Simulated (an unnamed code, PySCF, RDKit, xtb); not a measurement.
**GePNH6O: from the formula to a structure**

Given the formula GePNH6O and nothing else, which arrangement of the atoms is the most stable in the gas at 400 K, and what are its properties?

The funnel: GFN2-xTB relaxations, single points with a density functional, relaxations at PBE0-D3(BJ)/pcseg-1, harmonic vibrations, and a last energy at a higher level. All values are calculated.

7 further runs of the same task are left out: 7 set aside as unsound or not needed.

### Step 1. Drawing up candidates

All bonding patterns within simple valence rules are listed by program: one Lewis structure each, at most two rings and one unusual centre or charged pair. O–O, O–halogen and N–halogen bonds and N–N–N chains are not drawn. That gives 65 candidates.

c015 [NH3+][Ge-]([OH])[PH2]; c078 O[N](P)[GeH3]; c087 PN[O][GeH3]; c089 [OH][GeH2][NH2+][PH-]; c109 PO[NH2+][GeH2-]; c122 N[P@H][GeH-][OH2+]; c137 [NH2][Ge-]([OH])[P@H3+]; c161 [NH3+][Ge@H-](=[O])[PH2]; c168 [O-][P@H2+][NH][GeH3]; c169 [NH2][Ge-]([OH2+])[PH2]; c185 O[P@H2+][N-][GeH3]; c215 [OH][GeH2][NH]P; c233 NO[P@H][GeH3]; c248 O[N@H+](P)[GeH2-]; c272 [NH3+][P-][O][GeH3]; c302 O[NH][GeH-][P@H3+]; c304 [NH-][P@H2+][GeH2][OH]; c320 [NH2][GeH2][P@H]O; c351 N[P@H][O][GeH3]; c394 PO[NH][GeH3]; c397 O[N-][P@H2+][GeH3]; c399 [PH-][NH2+][O][GeH3]; c408 N[P@H][GeH2][OH]; c418 [NH3+][Ge@H-]([OH])=[PH]; c425 [NH]=[Ge@@H-]([OH])[P@H3+]; c429 N[O][GeH-][P@H3+]; c438 [O-][N@H+](P)[GeH3]; c455 [NH3+][P-][GeH2][OH]; c482 [NH2][GeH2][O]P; c504 N[P@H2+][GeH-][OH]; c514 N[OH+][GeH-][PH2]; c515 N[O+](P)[GeH2-]; c522 [OH][GeH2][N-][P@H3+]; c529 [OH2+][GeH-][NH]P; c539 [OH][GeH-][NH2+]P; c550 [NH3+][GeH-][P@H]O; c559 [NH-][P@H2+][O][GeH3]; c582 N=[P@H](O)[GeH3]; c601 O[NH2+][P-][GeH3]; c612 [O-][NH2+][GeH2][PH2]; and 25 more.

Candidates are built by distance geometry, with a force field where one applies, in up to four conformers (letters a to d). 14 starts with atoms placed at random are added, to find patterns that the rules miss.

### Step 2. Cheap relaxation of all starts

All 123 starts are relaxed the same way. One of them, c819a (enumerated, embedded by distance geometry and UFF), in full:

Contents of start.xyz:

```xyz
10
c819a
Ge     0.138405    -0.734576     1.577404
N      0.221852    -2.545663     1.949708
O     -0.887092    -0.020359     2.520768
P     -0.525493    -0.455485    -0.523448
H      0.616230    -2.626714     2.906032
H      0.952254    -2.950892     1.331882
H      1.572847    -0.114271     1.771725
H     -0.508317     0.895725    -0.874987
H     -1.714105    -1.028803    -0.753624
H      0.459767    -1.127896    -1.382201
```

The run is started by

```
$ xtb start.xyz --gfn 2 --opt
```

Output (excerpt; [...] marks lines left out):

```text
* xtb version 6.7.1
[...]
          :  # basis functions                  34          :
[...]
          :  # electrons                        26          :
[...]
          :  Hamiltonian                  GFN2-xTB          :
[...]
          :  net charge                          0          :
          :  unpaired electrons                  0          :
[...]
   *** convergence criteria satisfied after 13 iterations ***
[...]
   *** GEOMETRY OPTIMIZATION CONVERGED AFTER 44 ITERATIONS ***
[...]
   *** convergence criteria satisfied after 3 iterations ***
[...]
         ::                     SUMMARY                     ::
         :::::::::::::::::::::::::::::::::::::::::::::::::::::
         :: total energy             -14.484203864254 Eh    ::
         :: gradient norm              0.000403567629 Eh/a0 ::
         :: HOMO-LUMO gap              4.406506574011 eV    ::
         ::.................................................::
         :: SCC energy               -14.586896169703 Eh    ::
         :: -> isotropic ES            0.032912904090 Eh    ::
         :: -> anisotropic ES          0.005874684654 Eh    ::
         :: -> anisotropic XC          0.003173812041 Eh    ::
         :: -> dispersion             -0.005770294340 Eh    ::
         :: repulsion energy           0.102692305449 Eh    ::
         :: add. restraining           0.000000000000 Eh    ::
         :: total charge               0.000000000000 e     ::
         :::::::::::::::::::::::::::::::::::::::::::::::::::::
[...]
        13        2.0000           -0.4037792             -10.9874 (HOMO)
        14                         -0.2418431              -6.5809 (LUMO)
[...]
          | TOTAL ENERGY              -14.484203864254 Eh   |
          | GRADIENT NORM               0.000403567629 Eh/α |
          | HOMO-LUMO GAP               4.406506574011 eV   |
           -------------------------------------------------
[...]
```

### Step 3. Distinct minima at GFN2-xTB

123 of the 123 relaxations converged; 10 ended on a minimum already found. 113 distinct structures remain, the lowest 22 here:

| label | start | SMILES after | spin | energy (kcal/mol) | note |
| --- | --- | --- | --- | --- | --- |
| c168b | drawn | [O][PH2][NH][GeH3] ‡ | singlet | 0.0 |  |
| c168a | drawn | [O][PH2][NH][GeH3] ‡ | singlet | 0.1 |  |
| c639a | drawn | [NH3].[PH2][O][GeH] ‡ | singlet | 3.4 | loosely bound |
| c137a | drawn | [NH2][Ge][OH].[PH3] ‡ | singlet | 3.7 | fell apart |
| c015a | drawn | [NH3].[OH][Ge][PH2] ‡ | singlet | 6.4 | loosely bound |
| c399a | drawn | N[P@H][O][GeH3] | singlet | 7.1 | bonds changed |
| c351a | drawn | N[P@H][O][GeH3] | singlet | 8.5 |  |
| c808a | drawn | N[P@H](=O)[GeH3] | singlet | 8.5 |  |
| c351b | drawn | N[P@H][O][GeH3] | singlet | 8.6 |  |
| c376 | random and drawn | [NH2][GeH][PH2][OH] ‡ | singlet | 9.0 |  |
| c675 | random | [H][H].[OH][Ge][NH][PH2] ‡ | singlet | 10.0 | fell apart |
| c504b | drawn | [NH2][PH2][GeH][OH] ‡ | singlet | 10.6 |  |
| c504a | drawn | [NH2][PH2][GeH][OH] ‡ | singlet | 10.7 |  |
| c997 | random | [NH2][PH2][GeH][OH] ‡ | singlet | 11.0 |  |
| c019 | random | [NH3].[PH2][O][GeH] ‡ | singlet | 13.0 | fell apart |
| c482b | drawn | [NH2][GeH2][O]P | singlet | 13.1 |  |
| c482a | drawn | [NH2][GeH2][O]P | singlet | 13.2 |  |
| c539b | drawn | [NH2][PH2].[OH][GeH] ‡ | singlet | 13.6 | fell apart |
| c769a | drawn | O[P@H][NH][GeH3] | singlet | 13.6 |  |
| c539a | drawn | [NH2][PH2].[OH][GeH] ‡ | singlet | 14.6 | fell apart |
| c693 | random | [NH2][PH2].[OH][GeH] ‡ | singlet | 14.8 | fell apart |
| c769b | drawn | O[P@H][NH][GeH3] | singlet | 15.0 |  |

‡ marks the bonded skeleton alone, with all bonds drawn single: no Lewis structure was assigned that passes a check against the bond lengths.

### Step 4. Single points on the low minima

A choice of the minima (the low ones first, few conformers of a pattern, up to a cap) and the lowest that fell apart get a single point at r2SCAN-D4/def2-SVP on the tight-binding geometry, and one at HF/STO-3G for comparison. The lowest singlets are also tried as triplets at the same geometry (label ending in t). Within 40 kcal/mol but not screened, among others: c351b, c997, c728a, c814a, c979b, c916, c215a, c559b, c559a, c849a and 21 more. The first, c168b:

Contents of input.yaml:

```yaml
crystal:
  periodic: [false, false, false]
  atoms:
    - {symbol: Ge, position_ang: [0.423387, 1.027825, 1.668193]}
    - {symbol: N, position_ang: [0.469609, -0.663860, 0.949468]}
    - {symbol: O, position_ang: [-1.474571, -0.021632, -0.629669]}
    - {symbol: P, position_ang: [-0.514117, -1.067349, -0.315668]}
    - {symbol: H, position_ang: [0.320695, -1.419194, -1.376343]}
    - {symbol: H, position_ang: [-1.079564, -2.292364, 0.031328]}
    - {symbol: H, position_ang: [1.177117, -1.335289, 1.197356]}
    - {symbol: H, position_ang: [1.442225, 0.951025, 2.762496]}
    - {symbol: H, position_ang: [-0.948608, 1.268773, 2.192018]}
    - {symbol: H, position_ang: [0.810125, 2.026423, 0.627643]}
basis:
  gaussian: {orbitals: def2-SVP}
hamiltonian: {xc: r2scan, dispersion: d4}
scf: {lower_state_search: "off"}
```

The run is started by

```
$ dft run input.yaml --threads 2 --pin off --max-ram 4350MiB --events-out events.jsonl --progress --plain --runs-dir runs
```

Output (excerpt; [...] marks lines left out):

```text
Warning: RAYON_NUM_THREADS=2 ignored (pool sized by the plan → 2); use --threads N
Functional definition: r2SCAN
  name "r2SCAN"
[...]
1221 factors; their error is unknown
[...]
mean field -69426.43228519 eV, -2551.3743275548 hartree, gradient 4.7e-6 eV, S^2 0.000000; 0 other end points of the search recorded, 0 dependent functions left out
reference -69426.43229544 eV, -2551.3743279315 hartree; 34, 34 occupied and 74, 74 virtual orbitals, 1221 factors
Total energy: -69426.48779341 eV, -2551.3763674441 hartree
Checks for a lower state left out: stability, starts, cluster_reference, orbital_swaps, neighbouring_geometries, increment
```

Wall time 2.4 s (2 threads of Arm Neoverse V1, shared host).

Relative energies in kcal/mol, each column from its lowest structure that stays in one piece:

| label | SMILES | spin | GFN2-xTB | HF/STO-3G | r2SCAN-D4/def2-SVP |
| --- | --- | --- | --- | --- | --- |
| c015a | [NH3].[OH][Ge][PH2] ‡ | singlet | 6.4 | 36.3 | 0.0 |
| c482b | [NH2][GeH2][O]P | singlet | 13.1 | 2.4 | 6.4 |
| c399a | N[P@H][O][GeH3] | singlet | 7.1 | 3.5 | 7.6 |
| c482a | [NH2][GeH2][O]P | singlet | 13.2 | 0.0 | 8.9 |
| c137a | [NH2][Ge][OH].[PH3] ‡ | singlet | 3.7 | 31.4 | 9.9 |
| c769a | O[P@H][NH][GeH3] | singlet | 13.6 | 1.5 | 12.9 |
| c639a | [NH3].[PH2][O][GeH] ‡ | singlet | 3.4 | 54.6 | 13.7 |
| c168b | [O][PH2][NH][GeH3] ‡ | singlet | 0.0 | 83.4 | 14.3 |
| c351a | N[P@H][O][GeH3] | singlet | 8.5 | 8.2 | 15.3 |
| c168a | [O][PH2][NH][GeH3] ‡ | singlet | 0.1 | 83.9 | 16.2 |
| c808a | N[P@H](=O)[GeH3] | singlet | 8.5 | 86.1 | 16.4 |
| c769b | O[P@H][NH][GeH3] | singlet | 15.0 | 7.1 | 18.9 |
| c376 | [NH2][GeH][PH2][OH] ‡ | singlet | 9.0 | 54.5 | 19.0 |
| c728b | [NH2][GeH2][PH2][O] ‡ | singlet | 15.5 | 86.4 | 23.8 |
| c504a | [NH2][PH2][GeH][OH] ‡ | singlet | 10.7 | 62.9 | 24.0 |
| c504b | [NH2][PH2][GeH][OH] ‡ | singlet | 10.6 | 63.2 | 24.3 |
| c821a | [NH2][PH]([OH])[GeH2] ‡ | singlet | 16.1 | 74.8 | 26.0 |
| c015at | [NH3].[OH][Ge][PH2] ‡ | triplet | – | – | 77.2 |
| c482bt | [NH2][GeH2][O]P | triplet | – | – | 113.8 |
| c399at | N[P@H][O][GeH3] | triplet | – | – | 118.3 |

‡ marks the bonded skeleton alone, with all bonds drawn single: no Lewis structure was assigned that passes a check against the bond lengths.

Measured from c015a, GFN2-xTB misplaces c168a by 22 kcal/mol against r2SCAN-D4/def2-SVP, so minima dropped on its energies alone could hide the lowest isomer.

### Step 5. A second chance for lost patterns

Some ordinary bonding patterns rearranged or fell apart under GFN2-xTB. Their starts are relaxed at r2SCAN-D4/def2-SVP instead (label ending in r). The first, c438ar:

Contents of input.yaml:

```yaml
crystal:
  periodic: [false, false, false]
  atoms:
    - {symbol: Ge, position_ang: [-0.451163, -1.629680, -0.342850]}
    - {symbol: N, position_ang: [0.068381, -0.403193, 0.944322]}
    - {symbol: O, position_ang: [1.397633, -0.092857, 0.786392]}
    - {symbol: P, position_ang: [-0.188200, -1.144015, 2.595974]}
    - {symbol: H, position_ang: [-0.532678, 0.485594, 0.870364]}
    - {symbol: H, position_ang: [1.062549, -1.984832, 2.442910]}
    - {symbol: H, position_ang: [0.562286, -0.081928, 3.255234]}
    - {symbol: H, position_ang: [-0.250510, -0.978151, -1.760711]}
    - {symbol: H, position_ang: [-1.931876, -1.983312, -0.115869]}
    - {symbol: H, position_ang: [0.462612, -2.887273, -0.229233]}
basis:
  gaussian:
    orbitals: def2-SVP
hamiltonian:
  xc: r2scan
  dispersion: d4
scf:
  lower_state_search: off
relax:
  f_tol: 0.01
```

The run is started by

```
$ dft run input.yaml --threads 2 --pin off --max-ram 4350MiB --events-out events.jsonl --progress --plain --runs-dir runs
```

Output (excerpt; [...] marks lines left out):

```text
Warning: RAYON_NUM_THREADS=2 ignored (pool sized by the plan → 2); use --threads N
[...]
[... 2 set-up lines as earlier in the session ...]
[...]
1221 factors; their error is unknown
[...]
mean field -69422.82213091 eV, -2551.2416568321 hartree, gradient 2.8e-6 eV, S^2 0.000000; 0 other end points of the search recorded, 0 dependent functions left out
[...]
reference -69422.82214088 eV, -2551.2416571984 hartree; 34, 34 occupied and 74, 74 virtual orbitals, 1221 factors
[...]
Atom 6 at     0.681000    -0.084016     3.255070 Å, force    -0.000218    -0.000560     0.000265 eV/Å
Atom 7 at    -0.226236    -0.909130    -1.710653 Å, force     0.000333     0.000103    -0.000077 eV/Å
Atom 8 at    -1.959342    -2.072034    -0.251433 Å, force    -0.000694    -0.000982    -0.000630 eV/Å
Atom 9 at     0.479012    -2.834719    -0.188347 Å, force     0.000120    -0.000294    -0.000094 eV/Å
Dipole moment:    -0.570365    -0.169400     0.007957 e Å
Checks for a lower state left out: stability, starts, cluster_reference, orbital_swaps, neighbouring_geometries, increment
```

Run time: 39 s. Hardware: 2 threads of Arm Neoverse V1, shared host.

Energies at r2SCAN-D4/def2-SVP after that relaxation, from the lowest structure of the screen (which was not relaxed at this level):

| label | SMILES | spin | energy (kcal/mol) |
| --- | --- | --- | --- |
| c438ar | [O-][N@H+](P)[GeH3] | singlet | 88.5 |
| c612ar | [O-][NH2+][GeH2][PH2] | singlet | 75.9 |
| c089ar | [OH][GeH2]1[NH2][PH]1 ‡ | singlet | 35.5 |

‡ marks the bonded skeleton alone, with all bonds drawn single: no Lewis structure was assigned that passes a check against the bond lengths.

### Step 6. Relaxing the best candidates

6 candidates are relaxed at PBE0-D3(BJ)/pcseg-1 (chosen among the lowest in one piece). The first, c015a:

Contents of input.yaml:

```yaml
crystal:
  periodic: [false, false, false]
  atoms:
    - {symbol: Ge, position_ang: [-0.067690, -1.161757, -0.409845]}
    - {symbol: N, position_ang: [-0.162928, -0.726243, 1.988332]}
    - {symbol: O, position_ang: [0.009559, -2.930186, -0.170145]}
    - {symbol: P, position_ang: [-2.480865, -0.909379, -0.338972]}
    - {symbol: H, position_ang: [-0.448970, 0.212876, 2.238039]}
    - {symbol: H, position_ang: [-0.884712, -1.368059, 2.294757]}
    - {symbol: H, position_ang: [0.698714, -0.954046, 2.470519]}
    - {symbol: H, position_ang: [-0.772835, -3.462661, -0.044465]}
    - {symbol: H, position_ang: [-2.571653, -1.325503, -1.656404]}
    - {symbol: H, position_ang: [-2.437729, 0.417502, -0.720263]}
basis:
  gaussian: {orbitals: pcseg-1.json}
hamiltonian: {xc: pbe0, dispersion: d3bj}
scf: {lower_state_search: "off"}
relax: {f_tol: 0.003}
```

The basis set pcseg-1 is read from a file made from the Basis Set Exchange's data (not shown).

The run is started by

```
$ dft run input.yaml --threads 2 --pin off --max-ram 4350MiB --events-out events.jsonl --progress --plain --runs-dir runs
```

Output (excerpt; [...] marks lines left out):

```text
Warning: RAYON_NUM_THREADS=2 ignored (pool sized by the plan → 2); use --threads N
[...]
Functional definition: PBE0
  name "PBE0"
[...]
1069 factors; integrals over basis functions are off by at most 2.9e-4 eV
[...]
mean field -69420.38692967 eV, -2551.1521648371 hartree, gradient 6.2e-6 eV, S^2 0.000000; 0 other end points of the search recorded, 0 dependent functions left out
[...]
Atom 6 at     0.086228    -1.705629     2.171562 Å, force    -0.000171    -0.001299    -0.000245 eV/Å
Atom 7 at    -0.592354    -3.169567    -0.117641 Å, force     0.000306    -0.000286    -0.000191 eV/Å
Atom 8 at    -2.536507    -1.735027    -1.513314 Å, force     0.000388     0.000056     0.000487 eV/Å
Atom 9 at    -2.747768     0.275564    -0.997465 Å, force     0.000397    -0.001830     0.001140 eV/Å
Dipole moment:     0.033154     0.213977     0.743167 e Å
Checks for a lower state left out: stability, starts, cluster_reference, orbital_swaps, neighbouring_geometries, increment
```

Run time: 2 min. Hardware: 2 threads of Arm Neoverse V1, shared host.

Energy change by step (eV): 0.0000, -0.0799, -0.1334, -0.1460, -0.1528, -0.1545, -0.1594, -0.1624, -0.1631, -0.1400, -0.1637, -0.1633, -0.1624, -0.1643, -0.1648, -0.1651, -0.1657, -0.1668, -0.1666, -0.1677, -0.1684, -0.1702, -0.1696, -0.1709, -0.1721, -0.1681, -0.1739, -0.1742, -0.1753, -0.1759.

After the run. Bond lengths: Ge1–N2 2.268 Å, Ge1–O3 1.864 Å, Ge1–P4 2.439 Å, N2–H5 1.019 Å, N2–H6 1.020 Å, N2–H7 1.022 Å, O3–H8 0.966 Å, P4–H9 1.429 Å, P4–H10 1.427 Å. Some angles: N2–Ge1–O3 85.3°, N2–Ge1–P4 87.5°, O3–Ge1–P4 95.5°, Ge1–N2–H5 116.8°, Ge1–N2–H6 114.6°, Ge1–N2–H7 98.5°, Ge1–O3–H8 114.1°, Ge1–P4–H9 93.5°, Ge1–P4–H10 96.7°, H5–N2–H6 109.0°.

(Continued in part 2 of 3.)
